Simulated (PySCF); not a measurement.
# CuBr6 (-3): ligand-field states

Wanted: ligand-field states for CuBr6 (-3).

Computed with PySCF 2.14.0 and routines of our own; the level stands in each step. Atoms count from 0.

## (1) The starting structure

7 atoms, charge -3, states of the metal's open shell are computed; geometry from: model geometry, bond lengths from ionic radii.

## (2) Ligand-field states: state-averaged CASSCF in water

What the job is given:

```
{"job": {"kind": "lf", "basis": {"metal": "x2c-TZVPall", "ligand": "x2c-SVPall"}, "nevpt": true, "solvent": "water"}, "charge": -3, "metal": "Cu", "open_shell": "d8"}
Cu     0.000000     0.000000     0.000000
Br     1.697056    -0.979796     1.385641
Br     0.000000     1.959592     1.385641
Br    -1.697056    -0.979796     1.385641
Br     1.697056     0.979796    -1.385641
Br    -1.697056     0.979796    -1.385641
Br    -0.000000    -1.959592    -1.385641
```

Method: state-averaged CASSCF of the metal d shell, SC-NEVPT2 on the averaged canonical orbitals, state-interaction spin-orbit coupling.

Launch:

```
OMP_NUM_THREADS=1 python lf_run.py task.json out
```

The driver reads the jobs from task.json and runs them one after another.

The log of the run:

```text
basis functions 240, electrons 242, active (8e, 5o)
stage 1: DIIS on the effective Fock matrix, level shift 0.30
cycle   1  E = -17273.8052029726  dE = -1.727e+04  max|g| = 2.404e+00
cycle   2  E = -17276.5561217771  dE = -2.751e+00  max|g| = 1.766e+00
cycle   3  E = -17277.2561564140  dE = -7.000e-01  max|g| = 1.055e+00
cycle   4  E = -17277.3369607004  dE = -8.080e-02  max|g| = 8.987e-02
cycle   5  E = -17277.2610700510  dE =  7.589e-02  max|g| = 1.874e-01
cycle   6  E = -17277.3306113738  dE = -6.954e-02  max|g| = 1.218e-01
cycle   7  E = -17277.2640085746  dE =  6.660e-02  max|g| = 1.783e-01
cycle   8  E = -17277.3474775468  dE = -8.347e-02  max|g| = 7.972e-02
cycle   9  E = -17277.2938565184  dE =  5.362e-02  max|g| = 1.598e-01
cycle  10  E = -17277.3356344584  dE = -4.178e-02  max|g| = 8.615e-02
cycle  11  E = -17277.2805248229  dE =  5.511e-02  max|g| = 1.596e-01
cycle  12  E = -17277.2521231408  dE =  2.840e-02  max|g| = 2.018e-01
cycle  13  E = -17277.3258294930  dE = -7.371e-02  max|g| = 1.918e-01
cycle  14  E = -17277.2208200602  dE =  1.050e-01  max|g| = 2.135e-01
cycle  15  E = -17277.2596388468  dE = -3.882e-02  max|g| = 3.276e-01
stage 2: quasi-Newton rotations from the point of smallest gradient
cycle  17  E = -17277.4159832426  dE = -6.851e-02  max|g| = 1.318e-01
cycle  18  E = -17277.4734826518  dE = -5.750e-02  max|g| = 6.370e-02
cycle  20  E = -17277.4964733975  dE = -2.299e-02  max|g| = 7.847e-02
cycle  21  E = -17277.5032302811  dE = -6.757e-03  max|g| = 3.941e-02
cycle  22  E = -17277.5046783090  dE = -1.448e-03  max|g| = 9.061e-03
cycle  23  E = -17277.5048356460  dE = -1.573e-04  max|g| = 3.736e-03
cycle  24  E = -17277.5048566816  dE = -2.104e-05  max|g| = 1.502e-03
cycle  25  E = -17277.5048593517  dE = -2.670e-06  max|g| = 4.722e-04
cycle  26  E = -17277.5048595946  dE = -2.428e-07  max|g| = 2.299e-04
cycle  27  E = -17277.5048596403  dE = -4.574e-08  max|g| = 6.543e-05
cycle  28  E = -17277.5048596438  dE = -3.518e-09  max|g| = 1.701e-05
cycle  29  E = -17277.5048596440  dE = -2.074e-10  max|g| = 6.515e-06
converged average energy = -17277.5048596440

 mult deg   label        CASSCF/cm-1   NEVPT2/cm-1
   3   1   3A2g                0.0           0.0
   1   2   1Eg             12297.6       11108.3
   1   1   1A1g            21371.9       21953.5
   3   3   3T2g             6101.7       34431.7
   3   3   3T1g            13785.6       45764.9
   1   3   1T2g            20386.8       46415.4
   1   1   1G              25333.1       50186.6
   1   1   1G              25345.5       50219.6
   1   1   1G              25346.5       50219.7
   3   3   3T1g            28627.9       65170.6
   1   1   1G              42201.0       82314.4
   1   1   1G              42209.4       82332.2
   1   3   1T2g            42490.4       82456.4
   1   1   1A1g            71985.1       96965.1

spin-orbit levels / cm-1
      0.00  x3  3A2g 1.00
  11097.38  x2  1Eg 1.00
  21951.76  x1  1A1g 1.00
  34162.68  x1  3T2g 0.99
  34163.51  x1  3T2g 0.99
  34184.34  x1  3T2g 1.00
  34185.03  x1  3T2g 1.00
  34185.07  x1  3T2g 1.00
  34639.92  x1  3T2g 1.00
  34639.96  x1  3T2g 1.00
  34640.64  x1  3T2g 1.00
  34898.14  x1  3T2g 1.00
  45320.73  x1  3T1g 1.00
  45538.11  x1  3T1g 0.99
  45538.20  x1  3T1g 0.99
  45538.57  x1  3T1g 0.99
  46025.62  x1  3T1g 0.96 1T2g 0.04
  46026.23  x1  3T1g 0.96 1T2g 0.04
  46026.30  x1  3T1g 0.96 1T2g 0.04
  46090.23  x1  3T1g 0.99
  46091.05  x1  3T1g 0.99
  46426.49  x1  1T2g 0.96 3T1g 0.04
  46426.57  x1  1T2g 0.96 3T1g 0.04
  46426.59  x1  1T2g 0.96 3T1g 0.04
  50274.56  x1  1G 0.99
  50307.20  x1  1G 0.99
  50307.34  x1  1G 0.99
  65173.07  x1  3T1g 1.00
  65201.12  x1  3T1g 1.00
  65201.24  x1  3T1g 1.00
```

It took 74 s on 1 thread of Arm Neoverse V2, shared host; peak memory 0.84 GiB.

Warnings kept with the result: strongly covalent, metal-shell active space is small for this complex.

In short:

| quantity | value |
| --- | --- |
| spin-orbit constant ζ | 634 cm⁻¹ |

Powder susceptibility:

| T (K) | χT (cm³ K/mol) | μ(eff) |
| --- | --- | --- |
| 2 | 1.050 | 2.90 |
| 5 | 1.051 | 2.90 |
| 10 | 1.051 | 2.90 |
| 20 | 1.051 | 2.90 |
| 30 | 1.051 | 2.90 |
| 50 | 1.052 | 2.90 |
| 75 | 1.053 | 2.90 |
| 100 | 1.054 | 2.90 |
| 150 | 1.055 | 2.90 |
| 200 | 1.057 | 2.91 |
| 250 | 1.058 | 2.91 |
| 300 | 1.060 | 2.91 |

## (3) Ligand-field states: state-averaged CASSCF (polar angle and twist at [50, 60]°) in water

What the job is given:

```
{"job": {"kind": "lf", "basis": {"metal": "x2c-TZVPall", "ligand": "x2c-SVPall"}, "nevpt": true, "solvent": "water", "reuse": true}, "charge": -3, "metal": "Cu", "open_shell": "d8"}
Cu     0.000000     0.000000     0.000000
Br     1.592193    -0.919253     1.542690
Br     0.000000     1.838507     1.542690
Br    -1.592193    -0.919253     1.542690
Br     1.592193     0.919253    -1.542690
Br    -1.592193     0.919253    -1.542690
Br    -0.000000    -1.838507    -1.542690
```

With the program's defaults for keys left out, this is: state-averaged CASSCF of the metal d shell, SC-NEVPT2 on the averaged canonical orbitals, state-interaction spin-orbit coupling.

The log of the run:

```text
basis functions 240, electrons 242, active (8e, 5o)
start from the orbitals of the previous structure
stage 1: DIIS on the effective Fock matrix, level shift 0.30
cycle   1  E = -17274.5393920605  dE = -1.727e+04  max|g| = 2.703e+00
cycle   2  E = -17277.0155102233  dE = -2.476e+00  max|g| = 4.202e-01
cycle   3  E = -17277.2378880049  dE = -2.224e-01  max|g| = 3.287e-01
cycle   4  E = -17277.4054181667  dE = -1.675e-01  max|g| = 6.462e-02
cycle   5  E = -17277.2448743043  dE =  1.605e-01  max|g| = 2.928e-01
cycle   6  E = -17277.2130382608  dE =  3.184e-02  max|g| = 2.871e-01
cycle   7  E = -17277.2140548766  dE = -1.017e-03  max|g| = 2.997e-01
cycle   8  E = -17277.1997900150  dE =  1.426e-02  max|g| = 3.974e-01
cycle   9  E = -17277.0829916924  dE =  1.168e-01  max|g| = 5.748e-01
cycle  10  E = -17276.9873763037  dE =  9.562e-02  max|g| = 6.723e-01
cycle  11  E = -17276.9363600706  dE =  5.102e-02  max|g| = 7.171e-01
cycle  12  E = -17276.9014903518  dE =  3.487e-02  max|g| = 7.548e-01
cycle  13  E = -17276.8994561560  dE =  2.034e-03  max|g| = 7.542e-01
cycle  14  E = -17276.9078020370  dE = -8.346e-03  max|g| = 7.493e-01
cycle  15  E = -17276.9339692810  dE = -2.617e-02  max|g| = 7.227e-01
stage 2: quasi-Newton rotations from the point of smallest gradient
cycle  17  E = -17277.4537328886  dE = -4.831e-02  max|g| = 6.830e-02
cycle  18  E = -17277.4742604301  dE = -2.053e-02  max|g| = 3.347e-02
cycle  20  E = -17277.4792921428  dE = -5.032e-03  max|g| = 1.463e-02
cycle  21  E = -17277.4796551766  dE = -3.630e-04  max|g| = 3.755e-02
cycle  22  E = -17277.4803046971  dE = -6.495e-04  max|g| = 1.086e-02
cycle  23  E = -17277.4803640795  dE = -5.938e-05  max|g| = 2.428e-03
cycle  24  E = -17277.4803804796  dE = -1.640e-05  max|g| = 6.981e-04
cycle  25  E = -17277.4803863392  dE = -5.860e-06  max|g| = 2.543e-04
cycle  26  E = -17277.4803871086  dE = -7.694e-07  max|g| = 1.668e-04
cycle  27  E = -17277.4803872202  dE = -1.116e-07  max|g| = 3.736e-05
cycle  28  E = -17277.4803872390  dE = -1.884e-08  max|g| = 1.671e-05
cycle  29  E = -17277.4803872436  dE = -4.580e-09  max|g| = 1.391e-05
cycle  30  E = -17277.4803872445  dE = -8.622e-10  max|g| = 5.665e-06
converged average energy = -17277.4803872445

 mult deg   label        CASSCF/cm-1   NEVPT2/cm-1
   3   1   3A2g                0.0           0.0
   1   2   1Eg             12044.5       10881.9
   1   1   1A1g            21240.4       27444.3
   3   1   3A1g             5838.7       35699.6
   3   2   3Eg              5768.1       35729.3
   1   1   1A1g            20004.5       41882.0
   3   1   3A2g            12532.7       45653.9
   1   2   1Eg             19735.7       47344.3
   3   2   3Eg             14053.5       47487.9
   1   1   1A2g            24871.0       51185.9
   1   2   1Eg             24721.9       51190.9
   3   2   3Eg             27829.5       66562.8
   3   1   3A2g            30039.6       68727.8
   1   1   1A1g            42169.2       84292.4
   1   1   1G              42179.3       84310.4
   1   1   1G              42182.3       84317.2
   1   2   1Eg             43105.9       84848.8
   1   1   1A1g            72041.0       98927.1

spin-orbit levels / cm-1
      0.00  x1  3A2g 1.00
      2.21  x2  3A2g 1.00
  10874.22  x2  1Eg 1.00
  27436.03  x1  1A1g 1.00
  35445.57  x1  3Eg 0.87 3A1g 0.12
  35445.88  x1  3Eg 0.91 3A1g 0.09
  35460.42  x1  3Eg 0.54 3A1g 0.46
  35461.10  x1  3Eg 0.57 3A1g 0.42
  35504.87  x1  3A1g 0.72 3Eg 0.28
  35900.58  x1  3Eg 0.55 3A1g 0.45
  35900.97  x1  3Eg 0.55 3A1g 0.45
  35972.49  x1  3Eg 0.99
  36186.33  x1  3Eg 0.72 3A1g 0.28
  41882.97  x1  1A1g 0.99
  45648.84  x1  3A2g 0.96
  45688.80  x1  3A2g 0.97
  45688.82  x1  3A2g 0.97
  47263.94  x1  3Eg 0.97
  47267.24  x1  1Eg 0.77 3Eg 0.22
  47267.53  x1  1Eg 0.78 3Eg 0.21
  47368.98  x1  3Eg 0.96 3A2g 0.03
  47626.79  x1  3Eg 0.77 1Eg 0.21
  47627.22  x1  3Eg 0.77 1Eg 0.21
  47759.99  x1  3Eg 0.99
  47760.06  x1  3Eg 0.99
  51279.37  x1  1A2g 0.98
  51280.65  x1  1Eg 0.99
  51280.68  x1  1Eg 0.98
  66535.37  x1  3Eg 1.00
  66562.88  x1  3Eg 1.00
```

It took 69 s on 1 thread of Arm Neoverse V2, shared host; peak memory 0.77 GiB.

Warnings kept with the result: strongly covalent, metal-shell active space is small for this complex.

In short:

| quantity | value |
| --- | --- |
| spin-orbit constant ζ | 631 cm⁻¹ |

Powder susceptibility:

| T (K) | χT (cm³ K/mol) | μ(eff) |
| --- | --- | --- |
| 2 | 0.898 | 2.68 |
| 20 | 1.047 | 2.89 |
| 100 | 1.051 | 2.90 |
| 300 | 1.057 | 2.91 |

## (4) Ligand-field states: state-averaged CASSCF (polar angle and twist at [59, 60]°) in water

What the job is given:

```
{"job": {"kind": "lf", "basis": {"metal": "x2c-TZVPall", "ligand": "x2c-SVPall"}, "nevpt": true, "solvent": "water", "reuse": true}, "charge": -3, "metal": "Cu", "open_shell": "d8"}
Cu     0.000000     0.000000     0.000000
Br     1.781589    -1.028601     1.236091
Br     0.000000     2.057202     1.236091
Br    -1.781589    -1.028601     1.236091
Br     1.781589     1.028601    -1.236091
Br    -1.781589     1.028601    -1.236091
Br    -0.000000    -2.057202    -1.236091
```

Level: state-averaged CASSCF of the metal d shell, SC-NEVPT2 on the averaged canonical orbitals, state-interaction spin-orbit coupling.

The log of the run:

```text
basis functions 240, electrons 242, active (8e, 5o)
start from the orbitals of the previous structure
stage 1: DIIS on the effective Fock matrix, level shift 0.30
cycle   1  E = -17270.5033356167  dE = -1.727e+04  max|g| = 4.201e+00
cycle   2  E = -17276.6194999677  dE = -6.116e+00  max|g| = 4.925e-01
cycle   3  E = -17277.1723066403  dE = -5.528e-01  max|g| = 3.157e-01
cycle   4  E = -17277.3802266251  dE = -2.079e-01  max|g| = 1.468e-01
cycle   5  E = -17277.2917665173  dE =  8.846e-02  max|g| = 2.394e-01
cycle   6  E = -17277.1748418935  dE =  1.169e-01  max|g| = 2.454e-01
cycle   7  E = -17277.2189722544  dE = -4.413e-02  max|g| = 2.273e-01
cycle   8  E = -17277.2265343388  dE = -7.562e-03  max|g| = 2.112e-01
cycle   9  E = -17277.2689873222  dE = -4.245e-02  max|g| = 2.065e-01
cycle  10  E = -17277.2102956580  dE =  5.869e-02  max|g| = 4.548e-01
cycle  11  E = -17277.0302903068  dE =  1.800e-01  max|g| = 6.879e-01
cycle  12  E = -17276.9933609012  dE =  3.693e-02  max|g| = 7.189e-01
cycle  13  E = -17276.9873404190  dE =  6.020e-03  max|g| = 7.090e-01
cycle  14  E = -17276.9900804494  dE = -2.740e-03  max|g| = 7.070e-01
cycle  15  E = -17276.9729312049  dE =  1.715e-02  max|g| = 7.218e-01
stage 2: quasi-Newton rotations from the point of smallest gradient
cycle  17  E = -17277.4526525698  dE = -7.243e-02  max|g| = 1.545e-01
cycle  18  E = -17277.4802360580  dE = -2.758e-02  max|g| = 5.262e-02
cycle  19  E = -17277.4858316185  dE = -5.596e-03  max|g| = 1.223e-02
cycle  20  E = -17277.4866135196  dE = -7.819e-04  max|g| = 1.318e-02
cycle  21  E = -17277.4867394689  dE = -1.259e-04  max|g| = 6.749e-03
cycle  22  E = -17277.4867917751  dE = -5.231e-05  max|g| = 3.899e-03
cycle  23  E = -17277.4868025392  dE = -1.076e-05  max|g| = 1.632e-03
cycle  24  E = -17277.4868054058  dE = -2.867e-06  max|g| = 1.033e-03
cycle  25  E = -17277.4868060728  dE = -6.670e-07  max|g| = 7.559e-04
cycle  26  E = -17277.4868062246  dE = -1.517e-07  max|g| = 2.990e-04
cycle  27  E = -17277.4868062456  dE = -2.104e-08  max|g| = 1.265e-04
cycle  28  E = -17277.4868062502  dE = -4.533e-09  max|g| = 6.036e-05
cycle  29  E = -17277.4868062510  dE = -8.913e-10  max|g| = 3.362e-05
cycle  30  E = -17277.4868062513  dE = -2.547e-10  max|g| = 1.404e-05
cycle  31  E = -17277.4868062514  dE = -5.821e-11  max|g| = 6.005e-06
converged average energy = -17277.4868062514

 mult deg   label        CASSCF/cm-1   NEVPT2/cm-1
   3   1   3A2g                0.0           0.0
   1   2   1Eg             12091.3       10913.9
   1   1   1A1g            21238.4       24870.2
   3   2   3Eg              5876.3       35385.7
   3   1   3A1g             5826.6       35478.3
   1   1   1A1g            19526.1       43872.4
   3   2   3Eg             13067.2       45957.2
   1   2   1Eg             20153.3       47271.8
   3   1   3A2g            14670.3       47903.9
   1   2   1Eg             24913.0       50932.7
   1   1   1A2g            24818.4       50981.5
   3   1   3A2g            27053.8       65329.2
   3   2   3Eg             29329.4       67535.0
   1   2   1Eg             42049.4       83781.7
   1   2   1Eg             42712.8       84141.7
   1   1   1A1g            43022.8       84282.1
   1   1   1A1g            72008.0       98425.3

spin-orbit levels / cm-1
      0.00  x1  3A2g 1.00
      0.22  x2  3A2g 1.00
  10904.45  x2  1Eg 1.00
  24864.32  x1  1A1g 1.00
  35141.56  x1  3Eg 0.75 3A1g 0.24
  35143.33  x1  3Eg 0.73 3A1g 0.26
  35145.37  x1  3A1g 0.56 3Eg 0.44
  35176.22  x1  3Eg 0.86 3A1g 0.14
  35178.25  x1  3Eg 0.83 3A1g 0.17
  35544.79  x1  3Eg 0.99
  35664.00  x1  3A1g 0.60 3Eg 0.40
  35664.33  x1  3A1g 0.60 3Eg 0.40
  35887.29  x1  3Eg 0.57 3A1g 0.43
  43856.84  x1  1A1g 0.98
  45752.02  x1  3Eg 0.97
  45767.05  x1  3Eg 0.99
  45971.76  x1  3Eg 0.97
  45971.88  x1  3Eg 0.97
  46220.92  x1  3Eg 0.98
  46221.05  x1  3Eg 0.98
  47288.82  x1  1Eg 0.98
  47288.89  x1  1Eg 0.98
  47949.49  x1  3A2g 0.97
  47949.51  x1  3A2g 0.97
  47992.29  x1  3A2g 0.98
  51027.38  x1  1Eg 0.98
  51027.45  x1  1Eg 0.98
  51065.32  x1  1A2g 0.99
  65374.27  x1  3A2g 1.00
  65374.30  x1  3A2g 1.00
```

It took 68 s on 1 thread of Arm Neoverse V2, shared host; peak memory 0.77 GiB.

Warnings kept with the result: strongly covalent, metal-shell active space is small for this complex.

From this job:

| quantity | value |
| --- | --- |
| spin-orbit constant ζ | 631 cm⁻¹ |

Powder susceptibility:

| T (K) | χT (cm³ K/mol) | μ(eff) |
| --- | --- | --- |
| 2 | 1.047 | 2.89 |
| 20 | 1.049 | 2.90 |
| 100 | 1.052 | 2.90 |
| 300 | 1.058 | 2.91 |

## (5) Ligand-field states: state-averaged CASSCF (polar angle and twist at [54.7356, 45]°) in water

What the job is given:

```
{"job": {"kind": "lf", "basis": {"metal": "x2c-TZVPall", "ligand": "x2c-SVPall"}, "nevpt": true, "solvent": "water", "reuse": true}, "charge": -3, "metal": "Cu", "open_shell": "d8"}
Cu     0.000000     0.000000     0.000000
Br     1.810427    -0.749903     1.385641
Br    -0.255778     1.942827     1.385641
Br    -1.554648    -1.192924     1.385641
Br     1.810427     0.749903    -1.385641
Br    -1.554648     1.192924    -1.385641
Br    -0.255778    -1.942827    -1.385641
```

Level: state-averaged CASSCF of the metal d shell, SC-NEVPT2 on the averaged canonical orbitals, state-interaction spin-orbit coupling.

The log of the run:

```text
basis functions 240, electrons 242, active (8e, 5o)
start from the orbitals of the previous structure
stage 1: DIIS on the effective Fock matrix, level shift 0.30
cycle   1  E = -17271.0866276307  dE = -1.727e+04  max|g| = 2.741e+00
cycle   2  E = -17276.8855448417  dE = -5.799e+00  max|g| = 5.019e-01
cycle   3  E = -17277.3321105473  dE = -4.466e-01  max|g| = 1.596e-01
cycle   4  E = -17277.4290760937  dE = -9.697e-02  max|g| = 1.744e-01
cycle   5  E = -17277.3693235942  dE =  5.975e-02  max|g| = 2.557e-01
cycle   6  E = -17277.3464897653  dE =  2.283e-02  max|g| = 3.145e-01
cycle   7  E = -17277.3494418496  dE = -2.952e-03  max|g| = 3.171e-01
cycle   8  E = -17277.3323806581  dE =  1.706e-02  max|g| = 3.513e-01
cycle   9  E = -17277.2750890551  dE =  5.729e-02  max|g| = 4.373e-01
cycle  10  E = -17277.2465634469  dE =  2.853e-02  max|g| = 4.575e-01
cycle  11  E = -17277.2027969292  dE =  4.377e-02  max|g| = 4.976e-01
cycle  12  E = -17277.1704858293  dE =  3.231e-02  max|g| = 5.321e-01
cycle  13  E = -17277.1671947171  dE =  3.291e-03  max|g| = 5.328e-01
cycle  14  E = -17277.2203283189  dE = -5.313e-02  max|g| = 4.550e-01
cycle  15  E = -17277.2859918853  dE = -6.566e-02  max|g| = 3.523e-01
stage 2: quasi-Newton rotations from the point of smallest gradient
cycle  17  E = -17277.4433875448  dE = -1.113e-01  max|g| = 2.224e-01
cycle  19  E = -17277.4747394452  dE = -3.135e-02  max|g| = 7.756e-02
cycle  20  E = -17277.4864877207  dE = -1.175e-02  max|g| = 2.069e-02
cycle  22  E = -17277.4875991465  dE = -1.111e-03  max|g| = 5.047e-02
cycle  23  E = -17277.4892980347  dE = -1.699e-03  max|g| = 8.603e-03
cycle  24  E = -17277.4895835267  dE = -2.855e-04  max|g| = 2.421e-03
cycle  25  E = -17277.4896596937  dE = -7.617e-05  max|g| = 2.892e-03
cycle  26  E = -17277.4896670575  dE = -7.364e-06  max|g| = 5.622e-04
cycle  27  E = -17277.4896686788  dE = -1.621e-06  max|g| = 2.874e-04
cycle  28  E = -17277.4896692913  dE = -6.125e-07  max|g| = 6.218e-05
cycle  29  E = -17277.4896693596  dE = -6.830e-08  max|g| = 3.154e-05
cycle  30  E = -17277.4896693754  dE = -1.585e-08  max|g| = 1.644e-05
cycle  31  E = -17277.4896693776  dE = -2.168e-09  max|g| = 4.601e-06
converged average energy = -17277.4896693776

 mult deg   label        CASSCF/cm-1   NEVPT2/cm-1
   3   1   3A2                 0.0           0.0
   1   2   1E              12086.3       10783.1
   1   1   1A1             20987.9       22243.4
   3   1   3A1              5967.9       33313.0
   3   2   3E               5935.0       34139.1
   3   1   3A2             12718.4       43244.7
   1   1   1A1             19979.0       44352.8
   1   2   1E              19864.5       45608.1
   3   2   3E              13808.3       45700.5
   1   1   1A2             24781.6       48653.8
   1   2   1E              24770.8       49552.4
   3   2   3E              27756.6       63937.1
   3   1   3A2             28520.5       64209.0
   1   2   1E              41268.4       79873.4
   1   2   1E              41626.5       80953.5
   1   1   1A1             41940.9       81550.3
   1   1   1A1             70618.2       93553.2

spin-orbit levels / cm-1
      0.00  x1  3A2 1.00
      0.30  x2  3A2 1.00
  10772.62  x2  1E 1.00
  22241.27  x1  1A1 1.00
  33222.83  x1  3A1 0.93 3E 0.07
  33227.47  x1  3A1 0.93 3E 0.06
  33227.53  x1  3A1 0.93 3E 0.06
  33881.99  x1  3E 0.99
  33882.10  x1  3E 0.99
  34168.33  x1  3E 0.93 3A1 0.06
  34168.36  x1  3E 0.93 3A1 0.06
  34352.35  x1  3E 0.99
  34462.53  x1  3E 0.93 3A1 0.07
  43240.11  x1  3A2 0.97
  43276.02  x2  3A2 0.98
  44341.58  x1  1A1 0.98
  45455.84  x1  3E 0.98
  45562.57  x1  3E 0.96
  45570.68  x2  1E 0.86 3E 0.14
  45789.59  x1  3E 0.86 1E 0.13
  45789.62  x1  3E 0.86 1E 0.13
  45989.64  x2  3E 0.98
  48759.15  x1  1A2 0.98
  49634.03  x2  1E 0.99
  63943.35  x1  3E 0.99
  63972.39  x1  3E 1.00
  63976.04  x2  3E 1.00
  64006.38  x2  3E 1.00
  64242.16  x1  3A2 0.99
  64253.98  x2  3A2 1.00
```

Run time: 68 s. Hardware: 1 thread of Arm Neoverse V2, shared host; peak memory 0.77 GiB.

Warnings kept with the result: strongly covalent, metal-shell active space is small for this complex.

Key values:

| quantity | value |
| --- | --- |
| spin-orbit constant ζ | 624 cm⁻¹ |

Powder susceptibility:

| T (K) | χT (cm³ K/mol) | μ(eff) |
| --- | --- | --- |
| 2 | 1.048 | 2.89 |
| 20 | 1.051 | 2.90 |
| 100 | 1.053 | 2.90 |
| 300 | 1.060 | 2.91 |

(Continued in part 2 of 2.)
